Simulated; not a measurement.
# C: a trial structure relaxed, part 4 of 4

Aim: relax a trial structure of C and see where it ends.

DFT PBE, scalar-relativistic, plane waves, PAW. The steps go on from the part before.

### Step 5. Changed: symmetry.detect false, mp_grid.grid [5, 5, 6]

Input file input.yaml:

```yaml
crystal:
  lattice:
    - [4.4510551725, 0.0, 0.0]
    - [-2.2255275862, 3.854726853, 0.0]
    - [0.0, 0.0, 4.1414057706]
  atoms:
    - { symbol: C, position: [0.3692328425, 0.3117727231, 0.6580980152] }
    - { symbol: C, position: [0.6882272769, 0.0574601195, 0.3247646819] }
    - { symbol: C, position: [0.9425398805, 0.6307671575, 0.9914313486] }
    - { symbol: C, position: [0.6307671575, 0.6882272769, 0.1580980152] }
    - { symbol: C, position: [0.3117727231, 0.9425398805, 0.8247646819] }
    - { symbol: C, position: [0.0574601195, 0.3692328425, 0.4914313486] }
    - { symbol: C, position: [0.0574601195, 0.6882272769, 0.3419019848] }
    - { symbol: C, position: [0.3117727231, 0.3692328425, 0.0085686514] }
    - { symbol: C, position: [0.6307671575, 0.9425398805, 0.6752353181] }
    - { symbol: C, position: [0.9425398805, 0.3117727231, 0.8419019848] }
    - { symbol: C, position: [0.6882272769, 0.6307671575, 0.5085686514] }
    - { symbol: C, position: [0.3692328425, 0.0574601195, 0.1752353181] }
  symmetry: { detect: false }
basis:
  ecutwfc: 420
kpoints:
  mp_grid: { grid: [5, 5, 6] }
hamiltonian:
  xc: pbe
scf:
  occupations: { method: gaussian, width: 0.02 }
output:
  forces: true
  eigenvalues: true
  stress: true
```

Run with:

```console
> dft run input.yaml --threads 1 --pin off --max-ram 2560MiB --backend cpu --events-out ev --progress --plain --runs-dir out
```

Output:

```text
Warning: RAYON_NUM_THREADS=1 ignored (pool sized by the plan → 1); use --threads N
Engine: dft, aarch64-unknown-linux-gnu
Pseudopotentials: kind: paw
Pseudopotential: C, paw, valence charge 4, recommended cutoff 420 eV (normal), C.paw
Functional definition: PBE
  parameter kappa = 0.804
  parameter beta = 0.06672455060314922
  exchange = pbe_x(kappa = kappa, mu = beta*pi^2/3)
  correlation = pbe_c(beta = beta)
Crystal: 12 atoms, lattice volume = 71.057 Å³
Basis set: ecut = 420 eV, 1387 PW (Γ), exchange–correlation on 60×60×60 points (8 copies of the dense FFT grid, shifted against one another)
Bands: 36, of which v1, the nominal top of the filled ones, is band 24 counted from 1 (23 counted from 0)
Symmetry: 1 space group operations
k-points: 76 of 150 (time reversal used)
Non-local potential: C, projectors of the file, l = 0: 2, l = 1: 2, l = 2: 1
PAW form: soft (Blöchl's): semilocal exchange-correlation on the pseudo side does not see the compensation charge
PAW one-centre angular grid: C, 110 points (default); XC on 64 Gauss nodes
Initial density: superposition of atomic densities (neutral atoms: chi_scale 0, normalization atom), corrected by the library's trained network
Initial wavefunctions: pseudopotential atomic-orbital guess
Functional: x = pbe(κ = 0.804, μ = 0.2195149727645171), c = pbe(β = 0.06672455060314922)
SCF iter   1: F=—  HF=-2992.461615 eV  |F-HF|=—  |Δ(HF+E_count)|=         —  Δρ=1.16e-2  dr2=3.86e-2  ethr=1.77e-3  ⟨swp⟩=6.0  Hψ=11954  notcnv=0  defer=45
preconditioner: auto → Resta (q_TF=auto, 2.556 Å⁻¹)  ε∞=5.4  [insulator: Δε(μ)=1.681 eV  Ē_g=14.555 eV  σ=0.020 eV  W_gap=1.00  n_scr=20 (ndim 8)  ℏωp=30.5 eV  f_vac=0.000  D(μ)=0.00/eV (n_scr^D=0)  ε∞_Penn≈5.4]
SCF iter   2: F=—  HF=-2992.458805 eV  |F-HF|=—  |Δ(HF+E_count)|=   2.81e-3  Δρ=6.40e-3  dr2=1.21e-2  ethr=8.05e-5  ⟨swp⟩=1.7  Hψ=3550  notcnv=0  defer=410
SCF iter   3: F=—  HF=-2992.457858 eV  |F-HF|=—  |Δ(HF+E_count)|=   9.47e-4  Δρ=3.99e-4  dr2=6.25e-5  ethr=2.52e-5  ⟨swp⟩=3.0  Hψ=4544  notcnv=0  defer=227
automatic band count: iteration 3 solves 33 bands in place of 36: the levels show a gap, and the empty bands left out lie too high to hold charge; the band table lists the bands solved (type scf.n_extra_bands for more)
SCF iter   4: F=—  HF=-2992.457831 eV  |F-HF|=—  |Δ(HF+E_count)|=   2.67e-5  Δρ=7.04e-5  dr2=2.64e-6  ethr=1.30e-7  ⟨swp⟩=3.0  Hψ=4225  notcnv=0  defer=227
SCF iter   5: F=—  HF=-2992.457832 eV  |F-HF|=—  |Δ(HF+E_count)|=   6.40e-7  Δρ=1.79e-5  dr2=1.74e-7  ethr=5.50e-9  ⟨swp⟩=2.8  Hψ=4018  notcnv=0  defer=227
SCF iter   6: F=-2992.457832 eV  HF=-2992.457832 eV  |F-HF|=3.77e-8  |Δ(HF+E_count)|=   4.14e-8  Δρ=8.82e-6  dr2=5.34e-8  ethr=2.08e-10  ⟨swp⟩=8.4  Hψ=9651  notcnv=0
SCF 1 converged in 6 iterations: F = -2992.457832 eV  dr2 = 5.34e-8
SCF converged after 6 iterations
Free energy (F): -2992.457832 eV
Harris-Foulkes:  -2992.457832 eV  (|F-HF|=3.77e-8)
Internal energy: -2992.457832 eV  (E = F + TS)
E sigma→0 (E₀):  -2992.457832 eV
Fermi energy:    14.012485 eV
--- Per-component energies (eV) ---
  E_band       = 197.831920
  E_kinetic    = 1080.188362
  E_local      = -735.903214  (includes V_loc(G=0)·N_el)
  E_nonlocal   = 320.137227
  E_hartree    = 162.197040
  E_xc         = -577.157804
  E_vxc        = -716.162459  (∫ρ·V_xc dr)
  E_paw        = -1186.614253  (= ΣΔE_a)
  E_vpaw       = -74.822257  (= ΣTr[D̂ρ^β])
  E_aug_tail   = 0.000087  (compensation charges beyond the density's cutoff)
  E_ewald      = -2055.305277
  E_smearing   = -0.000000  (= −TS)
  E_closure    = -0.000000  (closes the sum)
  Σ components = -2992.457832   (vs F -2992.457832, Δ=0.00e0)
--- Forces (eV/Å), atoms counted from 1 ---
  atom   1  C      0.00171915    -0.00024831     0.00186985
  atom   2  C     -0.00068150     0.00149300     0.00191186
  atom   3  C     -0.00104517    -0.00138563     0.00198013
  atom   4  C     -0.00173011     0.00023443     0.00183563
  atom   5  C      0.00072701    -0.00149576     0.00184146
  atom   6  C      0.00102473     0.00140175     0.00193607
  atom   7  C      0.00173558     0.00024451    -0.00182340
  atom   8  C     -0.00100846     0.00140350    -0.00191732
  atom   9  C     -0.00069794    -0.00150646    -0.00183424
  atom  10  C     -0.00172336    -0.00028467    -0.00188924
  atom  11  C      0.00102328    -0.00136070    -0.00198557
  atom  12  C      0.00066679     0.00150554    -0.00188583
  max |Σ_I F_I| component: 3.94e-5 eV/Å
--- Stress (GPa, compression-positive) ---
        0.026518       0.000008       0.000011
        0.000008       0.026415      -0.000038
        0.000012      -0.000039      -0.029560
  P = ⅓ Tr σ = 0.0078 GPa (0.078 kbar)
--- Band table (eV; the first three rows and the last of 76) ---
  k-point 0: bands = ["-8.7609", "-3.5001", "-3.5001", "-2.1786", "-2.1786", "0.2887", "0.2888", "1.4556", "1.6841", "3.5223", "4.5885", "4.6701", "4.6701", "5.2130", "5.2130", "5.4789", "6.6035", "7.9278", "7.9278", "9.9386", "9.9387", "12.3722", "12.3723", "13.1729", "15.4729", "15.4729", "16.7925", "16.7926", "19.4314", "19.4314", "19.7119", "20.0530", "20.3131"]
  k-point 1: bands = ["-8.5813", "-4.7249", "-2.5873", "-2.1078", "-1.9570", "-0.1957", "1.2091", "1.3977", "1.6065", "2.5942", "3.0896", "4.2272", "4.6807", "5.8518", "6.0980", "6.5353", "6.5793", "7.8072", "8.5296", "9.3885", "11.3558", "12.0076", "12.1982", "13.0056", "15.1266", "16.0032", "16.8173", "17.2276", "18.5569", "18.8956", "19.6681", "20.5216", "20.6970"]
  k-point 2: bands = ["-8.0484", "-6.0351", "-1.9379", "-1.8340", "-1.4192", "-0.0589", "0.5191", "1.1816", "1.2582", "1.8002", "2.6409", "4.3831", "4.7601", "5.2049", "6.1083", "7.3663", "7.7193", "9.1025", "9.3040", "10.0659", "10.5560", "11.8392", "12.0867", "12.5694", "15.9647", "16.5041", "17.3196", "17.8847", "18.1159", "18.4137", "19.5377", "19.9707", "20.5784"]
  k-point 75: bands = ["-7.6888", "-5.2099", "-4.8506", "-2.7602", "-0.7152", "-0.1887", "0.4777", "0.8638", "3.2628", "3.3472", "3.9920", "4.1846", "4.9749", "5.5231", "6.6364", "7.0980", "7.4479", "8.8018", "8.8819", "9.8957", "10.2440", "10.9217", "11.4170", "12.1825", "15.4581", "15.9579", "16.7141", "17.4815", "18.1756", "18.5686", "18.9767", "19.1845", "19.9189"]
```

Run time: 14 s. Hardware: 1 thread of Arm Neoverse V2, shared host; peak memory 0.37 GiB.

```csv
run,ending,energy change,pressure (GPa),gap (eV),force (eV/Å),cycles,time
step 4,converged,0,0.0,1.58,0.00,-,29 s
variant,converged,+0.1 meV/atom,0.0,1.68,0.00,6,14 s
```

Changing the use of symmetry and k-point mesh moves the energy by +0.1 meV/atom, and the gap on the mesh goes from 1.58 to 1.68 eV. Sampling errors of the energy have no fixed sign. A gap read on a mesh depends on which points the mesh holds, and a coarse mesh shifts the density too.

### Step 6. Outcome

What follows sums up all 4 parts. Changes of volume or cell count from the first structure of part 1.

```
                              quantity                                                                       value
symmetry at the end (tolerance 0.02 Å)                                                space group P6_522 (No. 179)
                     conventional cell  a = 4.451 Å, b = 4.451 Å, c = 4.141 Å, α = 90.00°, β = 90.00°, γ = 120.00°
                                volume                                                                5.92 Å³/atom
        energy over the standard state                                                               +1.57 eV/atom
                       gap on the mesh                                                                     1.58 eV
```

What this shows: The space group P6_522 (No. 179) is kept, and the volume per atom grows by 23.0 % from the first guess. It lies above the element's standard state, so it is metastable at best. No finished test with a distortion of lower symmetry is shown, so the end may be a saddle point.
